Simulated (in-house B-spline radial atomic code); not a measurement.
**At³⁷⁺: excited configurations**

How much energy does it take to promote electrons of At³⁷⁺ to other shells? Each configuration is solved by itself and compared with the reference.

The numbers are computed with in-house B-spline radial atomic code version 1 (non-relativistic Hartree-Fock, average of configuration, point nucleus, basis-set limit), except any that are marked as measured or tabulated.

## 1. The system

| Property | Result |
| --- | --- |
| element | astatine (Z = 85) |
| charge | +37 |
| electrons | 48 |
| configuration | [Kr] 4d10 4f2 |
| Hamiltonian | non-relativistic |
| nucleus | point |

The outer shells:

[Kr] 4d10 4f2
```
[Kr] core
4d [↑↓][↑↓][↑↓][↑↓][↑↓]
4f [↑ ][↑ ][  ][  ][  ][  ][  ]
```

The boxes draw the filling by Hund's rule, which heavy ions in jj coupling don't follow; these runs average over all states of the configuration.

Settings, as recorded:

```ini
Z = 85
electrons = 48.0
configuration = [Kr] 4d10 4f2
hamiltonian = nr
method = hf
spin_polarised = False
```

From the earlier run of the reference: total energy -20495.882120 hartree. Levels, eight at most:

```
orbital  occupation  energy (eV)  <r> (bohr)
     2p           6     -15683.5     0.06314
     3s           2     -5100.62      0.1857
     3p           6     -4842.00      0.1766
     3d          10     -4367.88      0.1536
     4s           2     -2174.60      0.3789
     4p           6     -2055.08      0.3767
     4d          10     -1836.55      0.3681
     4f           2     -1577.69      0.3403
```

## 2. Configuration [Kr] 4d9 4f1 5g2

Settings, as recorded:

```ini
Z = 85
electrons = 48.0
configuration = [Kr] 4d9 4f1 5g2
hamiltonian = nr
method = hf
spin_polarised = False
```

Main fields of the result record, rounded:

```text
status: converged
iterations: 9
energy [hartree]: {"total": -20430.3317184, "kinetic": 20430.3317181, "nuclear": -45747.0513107, "coulomb": 5199.55423343, "exact_exchange": -313.166359245}
orbitals [hartree, bohr; first row names the columns]:
  - ["name", "occ", "eps", "<r>"]
  - ["1s", 2.0, -3209.4042, 0.017801]
  - ["2s", 2.0, -599.00896, 0.074707]
  - ["2p", 6.0, -579.02156, 0.063134]
  - ["3s", 2.0, -189.7161, 0.18536]
  - ["3p", 6.0, -180.2425, 0.17622]
  - ["3d", 10.0, -162.89232, 0.15345]
  - ["4s", 2.0, -81.194132, 0.37621]
  - ["4p", 6.0, -76.784663, 0.37375]
  - ["4d", 9.0, -68.869048, 0.36415]
  - ["4f", 1.0, -59.546466, 0.33528]
  - ["5g", 2.0, -30.356856, 0.65521]
sum_r [bohr^k]: {"-1": 538.2006, "1": 11.44426, "2": 4.311439}
energy_minus_base [hartree]: 65.5504014
```

Wall time 0.14 s (1 thread, shared host).

energy_minus_base is the energy less that of the reference run.

## 3. All configurations in order

| net move | configuration | energy above the reference (eV) | largest <r> (bohr) |
| --- | --- | --- | --- |
| 4d, 4f → 2×5g | [Kr] 4d9 4f1 5g2 | 1783.72 | 0.655 |

What this shows: The promotion costs 1783.72 eV. 1 of them lies more than 2 % above the ionisation threshold that Koopmans' theorem gives (1577.69 eV), where such states can decay by emitting an electron. These are averages over configurations, without correlation, not spectroscopic levels.
